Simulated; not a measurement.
# Nd2GeB: what a guessed cell relaxes into, part 2 of 2

Where does this trial cell of Nd2GeB go when cell and atoms are let free?

DFT PBE, scalar-relativistic, plane waves, PAW; 4f electrons in the core of a trivalent norm-conserving potential. Earlier steps stand in the parts before.

## Step 4: Coarse relaxation, continued

The end of the coarse run is made exact in the group found at a tolerance of 0.06 Å and reduced to its primitive cell.

File input.yaml:

```yaml
crystal:
  lattice:
    - [5.2985687845, 0.0, 0.0]
    - [0.0, 5.2985687845, 0.0]
    - [0.0, 0.0, 3.5537119214]
  atoms:
    - { symbol: Nd, position: [0.5, 0.0, 0.0] }
    - { symbol: Nd, position: [0.0, 0.5, 0.0] }
    - { symbol: Ge, position: [0.5, 0.5, 0.5] }
    - { symbol: B, position: [0.0, 0.0, 0.0] }
basis:
  ecutwfc: 660
kpoints:
  mp_grid: { grid: [4, 4, 6] }
hamiltonian:
  xc: pbe
  pseudopotentials:
    kind: paw
    paw: { Nd: "pseudopotentials/pbe/nc/lanthanide_3plus/Nd.nc.paw" }
scf:
  occupations: { method: gaussian, width: 0.1 }
  lower_state_search: "off"
output:
  forces: true
  stress: true
  eigenvalues: true
relax:
  adjacent_minimum: "off"
  f_tol: 0.04
  max_steps: 70
  cell: { stress_tol: 0.4 }
```

On the command line:

```console
$ dft run input.yaml --threads 1 --pin off --max-ram 2560MiB --backend cpu --events-out ev --progress --plain --runs-dir out
```

What it wrote, shortened:

```text
Warning: RAYON_NUM_THREADS=1 ignored (pool sized by the plan → 1); use --threads N
Nd: read from a norm-conserving record beside PAW files; such a site has no one-centre terms, and under a hybrid no exact exchange with its core (scaled_semilocal), whatever hamiltonian.pseudopotentials.frozen_core_exchange says
[...]
Pseudopotentials: kind: paw
Pseudopotential: Nd, nc, valence charge 11, recommended cutoff 653.07327 eV (normal), <dir>
Pseudopotential: Ge, paw, valence charge 14, recommended cutoff 420 eV (normal), Ge.paw
Pseudopotential: B, paw, valence charge 3, recommended cutoff 420 eV (normal), B.paw
Functional definition: PBE
[...]
Crystal: 4 atoms, lattice volume = 99.770 Å³
Basis set: ecut = 660 eV, 3839 PW (Γ), exchange–correlation on 90×90×60 points (8 copies of the dense FFT grid, shifted against one another)
[...]
--- Stress (GPa, compression-positive) ---
        0.105893      -0.000000       0.000000
       -0.000000       0.105893       0.000000
        0.000000       0.000000       0.251757
  P = ⅓ Tr σ = 0.1545 GPa (1.545 kbar)
--- Band table (eV; the first three rows and the last of 24) ---
[... band rows left out ...]
[...]
--- Relaxed structure (2 steps of the walk, 2 accepted, 1 SCFs on fresh bases) ---
  F+E_penalty+E_count = -6530.25564722 eV   max|allowed force component| = 5.404e-29 eV/Å   (the final SCF, on the basis selected at the relaxed cell)
  cell:  # Å, volume = 100.0368 Å³
    - [5.279176744948862, -2.200219138767466e-34, 0.0]
    - [-2.200219138767466e-34, 5.279176744948862, 0.0]
    - [0.0, 0.0, 3.5894465629330794]
  atoms:
    - { symbol: Nd, position: [0.49999999999999994, -1.4198482932354096e-37, 0.0] }
    - { symbol: Nd, position: [1.4198482932353561e-37, 0.49999999999999994, 0.0] }
    - { symbol: Ge, position: [0.49999999999999994, 0.49999999999999994, 0.49999999999999994] }
    - { symbol: B, position: [-4.4015297090297095e-36, -1.4198482932353902e-37, 0.0] }
```

Wall time 49 s (1 thread of Intel Xeon at 2.50GHz (Skylake/Cascade Lake), shared host); peak memory 0.45 GiB.

Relaxation path:

```
step  E - E(step 1) (eV/cell)  largest force component (eV/Å)  pressure (GPa)  volume (Å³)
   1                   0.0000                          0.0000            0.02        99.77
   2                  -0.0026                          0.0000            0.15       100.04
   3                  -0.0026                          0.0000            0.15       100.04
```

Step 1 is the start. Step 3 repeats the geometry before it on a plane-wave basis chosen anew for that cell, so its energy need not be comparable with the rows above.

|  | before | after | change |
| --- | --- | --- | --- |
| a (Å) | 5.299 | 5.279 | -0.4 % |
| b (Å) | 5.299 | 5.279 | -0.4 % |
| c (Å) | 3.554 | 3.589 | +1.0 % |
| volume (Å³/atom) | 24.94 | 25.01 | +0.3 % |
| shortest distance (Å) | 2.649 | 2.640 | -0.4 % |
| space group (0.01 Å) | P4/mmm | P4/mmm | same |

The run keeps the 16 symmetry operations of the start, so it could not have lowered the symmetry.

## Step 5: Relaxation on the finer mesh

The end of the coarse run is made exact in the group found at a tolerance of 0.06 Å and reduced to its primitive cell.

File input.yaml:

```yaml
crystal:
  lattice:
    - [5.2791767449, 0.0, 0.0]
    - [0.0, 5.2791767449, 0.0]
    - [0.0, 0.0, 3.5894465629]
  atoms:
    - { symbol: Nd, position: [0.5, 0.0, 0.0] }
    - { symbol: Nd, position: [0.0, 0.5, 0.0] }
    - { symbol: Ge, position: [0.5, 0.5, 0.5] }
    - { symbol: B, position: [0.0, 0.0, 0.0] }
basis:
  ecutwfc: 660
kpoints:
  mp_grid: { grid: [10, 10, 14] }
hamiltonian:
  xc: pbe
  pseudopotentials:
    kind: paw
    paw: { Nd: "pseudopotentials/pbe/nc/lanthanide_3plus/Nd.nc.paw" }
scf:
  occupations: { method: gaussian, width: 0.1 }
output:
  forces: true
  stress: true
  eigenvalues: true
  write_density: true
  write_potential: true
  elf: true
  volumetric_format: npy
relax:
  adjacent_minimum: "off"
  f_tol: 0.01
  max_steps: 80
  cell: { stress_tol: 0.05 }
```

On the command line:

```console
$ dft run input.yaml --threads 1 --pin off --max-ram 2560MiB --backend cpu --events-out ev --progress --plain --runs-dir out
```

What it wrote, shortened:

```text
Warning: RAYON_NUM_THREADS=1 ignored (pool sized by the plan → 1); use --threads N
Nd: read from a norm-conserving record beside PAW files; such a site has no one-centre terms, and under a hybrid no exact exchange with its core (scaled_semilocal), whatever hamiltonian.pseudopotentials.frozen_core_exchange says
[...]
Pseudopotentials: kind: paw
Pseudopotential: Nd, nc, valence charge 11, recommended cutoff 653.07327 eV (normal), <dir>
Pseudopotential: Ge, paw, valence charge 14, recommended cutoff 420 eV (normal), Ge.paw
Pseudopotential: B, paw, valence charge 3, recommended cutoff 420 eV (normal), B.paw
Functional definition: PBE
[...]
Crystal: 4 atoms, lattice volume = 100.037 Å³
Basis set: ecut = 660 eV, 3863 PW (Γ), exchange–correlation on 90×90×64 points (8 copies of the dense FFT grid, shifted against one another)
[...]
  atom   3  Ge     0.00000000     0.00000000     0.00000000
  atom   4  B      0.00000000     0.00000000     0.00000000
[...]
--- Stress (GPa, compression-positive) ---
        0.010076       0.000000       0.000000
        0.000000       0.010076       0.000000
        0.000000       0.000000       0.015666
  P = ⅓ Tr σ = 0.0119 GPa (0.119 kbar)
--- Band table (eV; the first three rows and the last of 168) ---
[... band rows left out ...]
[...]
--- Relaxed structure (3 steps of the walk, 3 accepted, 1 SCFs on fresh bases) ---
  F+E_penalty+E_count = -6530.35012321 eV   max|allowed force component| = 2.367e-30 eV/Å   (the final SCF, on the basis selected at the relaxed cell)
  cell:  # Å, volume = 99.8205 Å³
    - [5.2904987069901805, -1.6426611491651375e-34, 0.0]
    - [-1.6426611491651375e-34, 5.2904987069901805, 0.0]
    - [0.0, 0.0, 3.5663721262353705]
  atoms:
    - { symbol: Nd, position: [0.5, 2.6719946861967455e-38, 0.0] }
    - { symbol: Nd, position: [1.0955178213407592e-36, 0.5, 0.0] }
    - { symbol: Ge, position: [0.5, 0.5, 0.5] }
    - { symbol: B, position: [-8.906648953989923e-39, 2.0485292594176823e-37, 0.0] }
```

Wall time 8 min (1 thread of Intel Xeon at 2.50GHz (Skylake/Cascade Lake), shared host); peak memory 0.86 GiB.

Step by step:

| step | energy from step 1 (eV/cell) | largest force component (eV/Å) | pressure (GPa) | volume (Å³) |
| --- | --- | --- | --- | --- |
| 1 | 0.0000 | 0.0000 | 0.08 | 100.04 |
| 2 | -0.0005 | 0.0000 | -0.20 | 100.18 |
| 3 | -0.0007 | 0.0000 | 0.01 | 99.82 |
| 4 | -0.0007 | 0.0000 | 0.01 | 99.82 |

Step 1 is the start. Step 4 repeats the geometry before it on a plane-wave basis chosen anew for that cell, so its energy need not be comparable with the rows above.

|  | before | after | change |
| --- | --- | --- | --- |
| a (Å) | 5.279 | 5.290 | +0.2 % |
| b (Å) | 5.279 | 5.290 | +0.2 % |
| c (Å) | 3.589 | 3.566 | -0.6 % |
| volume (Å³/atom) | 25.01 | 24.96 | -0.2 % |
| shortest distance (Å) | 2.640 | 2.645 | +0.2 % |
| space group (0.01 Å) | P4/mmm | P4/mmm | same |

Forces and stress were held to the start's 16 operations: a distortion of lower symmetry was not tested.

Density in a lattice plane of the grid's cell (edges 5.29 and 5.29 Å, at 0.000 of the third edge), which holds Nd and B.

Ten even steps from '0' (0.09 e/Å³) to '9' (2.05 e/Å³):
```
222211125995359952111222
222110013699999631001122
221100001256765210000112
111000000012221000000011
110000000000000000000001
321100000000000000000112
775310000000000000001357
999631000000000000013699
359941000000000000014995
027952000000000000025972
359941000000000000014995
999631000000000000013699
775310000000000000001357
321100000000000000000112
110000000000000000000001
111000000012221000000011
221100001256765210000112
222110013699999631001122
222211125995359952111222
012211126972027962111221
```
Columns run along the first of these edges and rows up along the second, over one cell in 24 and 20 even steps from the bottom left corner. Atoms in the plane (fractional): Nd at (0.50, 0.00), Nd at (0.00, 0.50), B at (1.00, 0.00).

ELF in the same plane.

Ten even steps from '0' (0.02) to '9' (0.87):
```
137996348973137984369973
789995337998889973359998
999985223799999732258999
666654211246664211245666
333222110011111001122233
654311111111111111111345
998641011222222211014689
899973111334443311137999
137984101344444310148973
006995101344444310159960
137984101344444310148973
899973111334443311137999
998641011222222211014689
654311111111111111111345
333222110011111001122233
666654211246664211245666
999985223799999732258999
789995337998889973359998
137996348973137984369973
005996359961016995369950
```
Columns run along the first of these edges and rows up along the second, over one cell in 24 and 20 even steps from the bottom left corner. Atoms in the plane (fractional): Nd at (0.50, 0.00), Nd at (0.00, 0.50), B at (1.00, 0.00).

Both are smooth fields of the valence electrons: close to the nuclei they are not physical.

The highest ELF values outside the cores: 0.88 beside B, off the lines to its neighbours, 0.8 Å from B; 0.68 beside Ge, off the lines to its neighbours, 1.4 Å from Ge.

## Step 6: What came out

This closing draws on all 2 parts. Changes of volume or cell count from the first structure of part 1.

| quantity | value |
| --- | --- |
| symmetry at the end (tolerance 0.05 Å) | space group P4/mmm (No. 123) |
| conventional cell | a = 5.290 Å, b = 5.290 Å, c = 3.566 Å, α = 90.00°, β = 90.00°, γ = 90.00° |
| volume | 24.96 Å³/atom |
| energy over the elements | +0.13 eV/atom |
| gap on the mesh | none (metal) |

What this shows: The space group P4/mmm (No. 123) is kept, and the volume per atom grows by 33.6 % from the first guess. The formation energy is positive, so the separate elements lie lower. No finished test with a distortion of lower symmetry is shown, so the end may be a saddle point. Spin-orbit coupling is left out for Nd. The lanthanide's 4f electrons sit in the core of its potential, so it is trivalent by construction and shows no f bands or moments.

